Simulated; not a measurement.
# InSb (h-MgO (five-fold) type): maximally localised Wannier functions, part 2 of 4

Aim: build maximally localised Wannier functions for InSb (h-MgO (five-fold) type) from several sets of trial orbitals, and check spreads and centres, and how well the models interpolate the bands. The runs, in order: PBE, anion s p, 6×6×2; PBE, all s p, disentangled, 6×6×4; PBE, cation s and anion p, disentangled, 6×6×4; r2SCAN, all s p, disentangled, 6×6×4 (level, trial orbitals, Wannier mesh).

Plane waves, PAW; no spin-orbit coupling unless a run is so named. Earlier steps stand in the parts before.

## (3) PBE, all s p, disentangled, 6×6×4

The input, input.yaml:

```yaml
crystal:
  lattice:
    - [5.0295613216, 0.0, 0.0]
    - [-2.5147806608, 4.3557278744, 0.0]
    - [0.0, 0.0, 6.2057926258]
  atoms:
    - { symbol: In, position: [0.3333333333, 0.6666666667, 0.25] }
    - { symbol: In, position: [0.6666666667, 0.3333333333, 0.75] }
    - { symbol: Sb, position: [0.6666666667, 0.3333333333, 0.25] }
    - { symbol: Sb, position: [0.3333333333, 0.6666666667, 0.75] }
kpoints:
  mp_grid: { grid: [6, 6, 4] }
  band_path:
    path:
      - [[0.0, 0.0, 0.0], [0.5, 3.478887855739e-17, 0.0], [0.3333333333333, 0.3333333333333, 0.0], [0.0, 0.0, 0.0], [0.0, 0.0, 0.5], [0.5, 3.478887855739e-17, 0.5], [0.3333333333333, 0.3333333333333, 0.5], [0.0, 0.0, 0.5]]
      - [[0.5, 3.478887855739e-17, 0.5], [0.5, 3.478887855739e-17, 0.0]]
      - [[0.3333333333333, 0.3333333333333, 0.5], [0.3333333333333, 0.3333333333333, 0.0]]
    npoints: 10
hamiltonian:
  xc: pbe
scf:
  occupations: { method: fermi_dirac, width: 0.02 }
  n_extra_bands: 16
output:
  forces: false
  stress: false
  eigenvalues: true
  wannier:
    kmesh: [6, 6, 4]
    projections:
      - { species: Sb, l: s, shell: 5 }
      - { species: Sb, l: p, shell: 5 }
      - { species: In, l: s, shell: 5 }
      - { species: In, l: p, shell: 5 }
    minimise: true
    write_hr: true
    conv_tol: 1.0e-08
    max_iter: 3000
    disentanglement: { window: [-18.11, 23.89], frozen_window: [-0.11, 9.39] }
  write_density: true
  write_potential: true
  elf: true
  volumetric_format: npy
```

On the command line:

```sh
dft run input.yaml --threads 4 --pin off --max-ram 3686MiB --backend cpu --events-out ev --progress --plain --runs-dir out
```

Log:

```text
Warning: RAYON_NUM_THREADS=4 ignored (pool sized by the plan → 4); use --threads N
scf.n_extra_bands = 16 over 28 filled bands (N_el = 56.0): the run solves 44 bands
Engine: dft, aarch64-unknown-linux-gnu
Pseudopotentials: kind: paw
Pseudopotential: In, paw, valence charge 13, recommended cutoff 420 eV (normal), In.paw
Pseudopotential: Sb, paw, valence charge 15, recommended cutoff 420 eV (normal), Sb.paw
Functional definition: PBE
  parameter kappa = 0.804
  parameter beta = 0.06672455060314922
  exchange = pbe_x(kappa = kappa, mu = beta*pi^2/3)
  correlation = pbe_c(beta = beta)
Crystal: 4 atoms, lattice volume = 135.953 Å³
Basis set: ecut = 420 eV, 2703 PW (Γ)
Bands: 44, of which v1, the nominal top of the filled ones, is band 28 counted from 1 (27 counted from 0)
Symmetry: 24 space group operations
Space group: P63/mmc (ITA 194), of the structure as read, at distance tolerance 5.1e-5 Å
k-points: 21 of 144
Non-local potential: In, projectors of the file, l = 0: 2, l = 1: 2, l = 2: 2, l = 3: 2
Non-local potential: Sb, projectors of the file, l = 0: 2, l = 1: 2, l = 2: 2, l = 3: 2
PAW form: soft (Blöchl's): semilocal exchange-correlation on the pseudo side does not see the compensation charge
PAW one-centre angular grid: In, 590 points (default); XC on 64 Gauss nodes
PAW one-centre angular grid: Sb, 590 points (default); XC on 64 Gauss nodes
Initial density: superposition of atomic densities (neutral atoms: chi_scale 0, normalization atom), corrected by the library's trained network
Initial wavefunctions: pseudopotential atomic-orbital guess
Functional: x = pbe(κ = 0.804, μ = 0.2195149727645171), c = pbe(β = 0.06672455060314922)
SCF iter   1: F=—  HF=-24164.345791 eV  |F-HF|=—  |Δ(HF+E_count)|=         —  Δρ=1.48e-3  dr2=5.47e-3  ethr=1.77e-3  ⟨swp⟩=6.6  Hψ=4226  notcnv=0  defer=110
preconditioner: auto → LDOS  [insulator: Δε(μ)=0.049 eV  Ē_g=16.398 eV  σ=0.020 eV  W_gap=0.52  n_scr=22 (ndim 8)  ℏωp=19.1 eV  f_vac=0.118  D(μ)=4.43/eV (n_scr^D=22)  ε∞_Penn≈2.4  β→1.0]
SCF iter   2: F=—  HF=-24164.341593 eV  |F-HF|=—  |Δ(HF+E_count)|=   4.20e-3  Δρ=1.14e-3  dr2=1.63e-3  ethr=9.76e-6  ⟨swp⟩=2.0  Hψ=1632  notcnv=0  defer=174
SCF iter   3: F=—  HF=-24164.341445 eV  |F-HF|=—  |Δ(HF+E_count)|=   1.48e-4  Δρ=8.38e-4  dr2=8.51e-4  ethr=2.92e-6  ⟨swp⟩=2.1  Hψ=1320  notcnv=0  defer=174
SCF iter   4: F=—  HF=-24164.341109 eV  |F-HF|=—  |Δ(HF+E_count)|=   3.37e-4  Δρ=1.81e-4  dr2=3.45e-5  ethr=1.52e-6  ⟨swp⟩=2.0  Hψ=1090  notcnv=0  defer=174
SCF iter   5: F=—  HF=-24164.341111 eV  |F-HF|=—  |Δ(HF+E_count)|=   2.28e-6  Δρ=5.09e-5  dr2=4.40e-6  ethr=6.17e-8  ⟨swp⟩=2.0  Hψ=1341  notcnv=0  defer=174
SCF iter   6: F=—  HF=-24164.341110 eV  |F-HF|=—  |Δ(HF+E_count)|=   1.54e-6  Δρ=1.84e-5  dr2=3.59e-7  ethr=7.86e-9  ⟨swp⟩=2.0  Hψ=1342  notcnv=0  defer=174
SCF iter   7: F=-24164.341110 eV  HF=-24164.341110 eV  |F-HF|=3.67e-8  |Δ(HF+E_count)|=   1.19e-7  Δρ=5.77e-6  dr2=4.83e-8  ethr=1.79e-10  ⟨swp⟩=12.8  Hψ=4837  notcnv=0
SCF 1 converged in 7 iterations: F = -24164.341110 eV  dr2 = 4.83e-8
NSCF: frozen V_eff on 93 k-points
NSCF: frozen V_eff on 25 k-points
the Wannier pass solved 25 of the 144 points of its mesh, and has the states at the others by symmetry: states obtained by the crystal's operations at points that were solved too leave a residual of 2.38e-13 eV (read by the count's bands and the next), within 5.56e-6 eV
NSCF: frozen V_eff on 25 k-points
the Wannier pass solved 25 of the 144 points of its mesh, and has the states at the others by symmetry: states obtained by the crystal's operations at points that were solved too leave a residual of 3.04e-13 eV (read by the count's bands and the next), within 5.56e-6 eV
NSCF: frozen V_eff on 25 k-points
the Wannier pass solved 25 of the 144 points of its mesh, and has the states at the others by symmetry: states obtained by the crystal's operations at points that were solved too leave a residual of 4.69e-13 eV (read by the count's bands and the next), within 5.56e-6 eV
SCF converged after 7 iterations
Free energy (F): -24164.341110 eV
Harris-Foulkes:  -24164.341110 eV  (|F-HF|=3.67e-8)
Internal energy: -24164.334706 eV  (E = F + TS)
E sigma→0 (E₀):  -24164.337908 eV
Entropy (-TS):   -0.006403 eV (-1.601 meV/atom)
Fermi energy:    7.383819 eV
--- Per-component energies (eV) ---
  E_band       = -519.335382
  E_kinetic    = 898.416423
  E_local      = -6383.907253  (includes V_loc(G=0)·N_el)
  E_nonlocal   = 1458.361689
  E_hartree    = 2746.334232
  E_xc         = -707.042291
  E_vxc        = -390.358832  (∫ρ·V_xc dr)
  E_paw        = -17459.627809  (= ΣΔE_a)
  E_vpaw       = -1594.499174  (= ΣTr[D̂ρ^β])
  E_aug_tail   = 0.000048  (compensation charges beyond the density's cutoff)
  E_ewald      = -4716.869745
  E_smearing   = -0.006403  (= −TS)
  E_closure    = -0.000000  (closes the sum)
  Σ components = -24164.341110   (vs F -24164.341110, Δ=0.00e0)
--- Band table (eV; the first three rows and the last of 21) ---
  k-point 0: bands = ["-21.2570", "-21.2556", "-21.2479", "-21.2479", "-21.2476", "-21.2476", "-21.2442", "-21.2442", "-21.2388", "-21.2388", "-7.2353", "-7.1343", "-7.1343", "-7.1337", "-7.1337", "-7.1127", "-7.0958", "-7.0958", "-7.0570", "-7.0570", "-3.3030", "-0.9770", "3.2407", "4.2068", "5.3488", "5.3488", "6.8514", "7.1577", "7.1577", "7.4305", "9.5884", "9.5884", "11.8007", "11.8007", "12.2778", "13.3437", "13.3584", "13.3584", "15.0983", "15.0983", "15.6222", "15.7719", "16.8541", "18.2891"]
  k-point 1: bands = ["-21.2564", "-21.2555", "-21.2481", "-21.2481", "-21.2480", "-21.2480", "-21.2430", "-21.2430", "-21.2393", "-21.2393", "-7.2144", "-7.1381", "-7.1381", "-7.1370", "-7.1370", "-7.1270", "-7.0865", "-7.0865", "-7.0605", "-7.0605", "-3.0890", "-1.5422", "3.5024", "5.2536", "5.3732", "5.5664", "5.5664", "6.8415", "6.8415", "9.2740", "9.6631", "9.6631", "11.1307", "11.1307", "11.1828", "12.5392", "14.0314", "14.2464", "14.2464", "15.9940", "16.2158", "16.2158", "18.0911", "19.0348"]
  k-point 2: bands = ["-21.2556", "-21.2556", "-21.2483", "-21.2483", "-21.2483", "-21.2483", "-21.2409", "-21.2409", "-21.2409", "-21.2409", "-7.1674", "-7.1674", "-7.1405", "-7.1405", "-7.1405", "-7.1405", "-7.0712", "-7.0712", "-7.0712", "-7.0712", "-2.4576", "-2.4576", "4.1919", "4.1919", "6.1505", "6.1505", "6.1505", "6.1505", "7.6744", "7.6744", "10.1876", "10.1876", "10.1876", "10.1876", "12.2972", "12.2972", "13.5156", "13.5156", "16.3175", "16.3175", "16.3175", "16.3175", "18.5789", "18.5789"]
  k-point 20: bands = ["-21.2551", "-21.2551", "-21.2483", "-21.2483", "-21.2481", "-21.2481", "-21.2415", "-21.2415", "-21.2413", "-21.2413", "-7.1559", "-7.1559", "-7.1453", "-7.1453", "-7.1121", "-7.1121", "-7.0799", "-7.0799", "-7.0776", "-7.0776", "-1.5730", "-1.5730", "1.2969", "1.2969", "4.4269", "4.4269", "7.8853", "7.8853", "9.8549", "9.8549", "10.6060", "10.6060", "11.0654", "11.0654", "12.5867", "12.5867", "14.3372", "14.3372", "16.3697", "16.3697", "18.5564", "18.5564", "19.0781", "19.0781"]
Wannier search: line search 1 of at most 3000: gauge-dependent spread (as the search counts it) 13.1937322 Å², largest recent change 4.5e0 Å² and fall left 1.2e-2 Å² against conv_tol 1.0e-8 Å², 0 stops escaped
```

Run time: 62 s. Hardware: 4 threads of Arm Neoverse N1, shared host; peak memory 1 GiB.

The windows are typed on the program's own energy scale, on which the last band filled by count tops at 7.89 eV (the bands overlap, so it is not filled everywhere).

The head of wannier.spreads.toml:

```toml
omega_i_ang2 = 28.308894649859667
omega_d_ang2 = 0.04392946469778272
omega_od_ang2 = 5.4646163134552435
omega_total_ang2 = 33.817440428012695
least_projectability = 0.9119131339830033
b_vectors_match_mmn = true
n_iter = 44
converged = true
rejected_fitted_steps = 0
dis_converged = true
dis_n_iter = 721
dis_n_moved = 0
dis_level_miss = 0.005991875231326629
```

The functions (centres in Å, on-site energies from the highest level of the last filled band):

| n | x | y | z | spread (Å²) | on-site (eV) | nearest atoms | distance (Å) |
| --- | --- | --- | --- | --- | --- | --- | --- |
| 1 | 1.932 | 1.115 | 1.377 | 1.929 | -1.970 | Sb3 | 0.70 |
| 2 | 0.000 | 2.904 | 4.123 | 2.042 | -1.083 | Sb4 | 0.53 |
| 3 | 2.515 | 1.452 | 2.083 | 2.042 | -1.083 | Sb3 | 0.53 |
| 4 | 3.098 | 1.115 | 1.377 | 1.929 | -1.970 | Sb3 | 0.70 |
| 5 | 2.515 | 2.125 | 1.377 | 1.929 | -1.970 | Sb3 | 0.70 |
| 6 | -0.583 | 3.240 | 4.829 | 1.929 | -1.970 | Sb4 | 0.70 |
| 7 | 0.583 | 3.240 | 4.829 | 1.929 | -1.970 | Sb4 | 0.70 |
| 8 | 0.000 | 2.231 | 4.829 | 1.929 | -1.970 | Sb4 | 0.70 |
| 9 | -0.746 | 3.334 | 1.361 | 2.211 | 0.591 | In1 | 0.88 |
| 10 | 1.769 | 1.021 | 4.845 | 2.211 | 0.591 | In2 | 0.88 |
| 11 | 0.000 | 2.904 | 2.134 | 2.446 | 1.358 | In1 | 0.58 |
| 12 | 0.746 | 3.334 | 1.361 | 2.211 | 0.591 | In1 | 0.88 |
| 13 | 0.000 | 2.043 | 1.361 | 2.211 | 0.591 | In1 | 0.88 |
| 14 | 2.515 | 1.452 | 4.072 | 2.446 | 1.358 | In2 | 0.58 |
| 15 | 3.261 | 1.021 | 4.845 | 2.211 | 0.591 | In2 | 0.88 |
| 16 | 2.515 | 2.313 | 4.845 | 2.211 | 0.591 | In2 | 0.88 |

The largest hoppings ⟨m, 0|H|n, R⟩, one of each Hermitian pair (signs follow the phases of the functions):

| m | n | R | distance (Å) | t (eV) |
| --- | --- | --- | --- | --- |
| 2 | 11 | 0 0 0 | 1.99 | -2.961 |
| 3 | 14 | 0 0 0 | 1.99 | 2.961 |
| 1 | 4 | 0 0 0 | 1.17 | -2.338 |
| 6 | 8 | 0 0 0 | 1.17 | 2.338 |
| 1 | 5 | 0 0 0 | 1.17 | -2.338 |
| 6 | 7 | 0 0 0 | 1.17 | -2.338 |
| 7 | 8 | 0 0 0 | 1.17 | 2.338 |
| 4 | 5 | 0 0 0 | 1.17 | -2.338 |

Interpolated bands at the corners of the path, eV from the highest level of the last filled band (the lowest 8 left out):

| point | e9 | e10 | e11 | e12 | e13 | e14 | e15 | e16 |
| --- | --- | --- | --- | --- | --- | --- | --- | --- |
| Γ | -0.73 | -0.45 | 1.73 | 1.73 | 3.92 | 3.92 | 5.46 | 9.93 |
| M | -1.13 | 1.52 | 4.61 | 5.33 | 6.38 | 6.92 | 7.42 | 7.72 |
| K | 1.55 | 1.55 | 4.50 | 4.50 | 6.99 | 6.99 | 7.19 | 8.95 |
| Γ | -0.73 | -0.45 | 1.73 | 1.73 | 3.92 | 3.92 | 5.46 | 9.93 |
| A | -0.21 | -0.21 | 2.48 | 2.48 | 2.48 | 2.48 | 4.73 | 4.73 |
| L | 0.88 | 0.88 | 2.34 | 2.34 | 5.68 | 5.68 | 6.08 | 6.08 |
| H | 2.02 | 2.02 | 2.81 | 2.81 | 3.39 | 3.39 | 7.86 | 7.86 |
| A | -0.21 | -0.21 | 2.48 | 2.48 | 2.48 | 2.48 | 4.73 | 4.73 |
| L | 0.88 | 0.88 | 2.34 | 2.34 | 5.68 | 5.68 | 6.08 | 6.08 |
| M | -1.13 | 1.52 | 4.61 | 5.33 | 6.38 | 6.92 | 7.42 | 7.72 |
| H | 2.02 | 2.02 | 2.81 | 2.81 | 3.39 | 3.39 | 7.86 | 7.86 |
| K | 1.55 | 1.55 | 4.50 | 4.50 | 6.99 | 6.99 | 7.19 | 8.95 |

Along the path each interpolated band stays within 0.32, 0.19, 0.01, 0.01, 0.01, 0.01, 0.02, 0.02, 0.05, 0.10, 0.50, 0.48 and so on, 0.80 at most for the rest, eV of the nearest computed level, from the lowest band up; bands outside the frozen window needn't match, and between the mesh's points a coarse mesh lets the others stray too.

(Continued in part 3 of 4.)
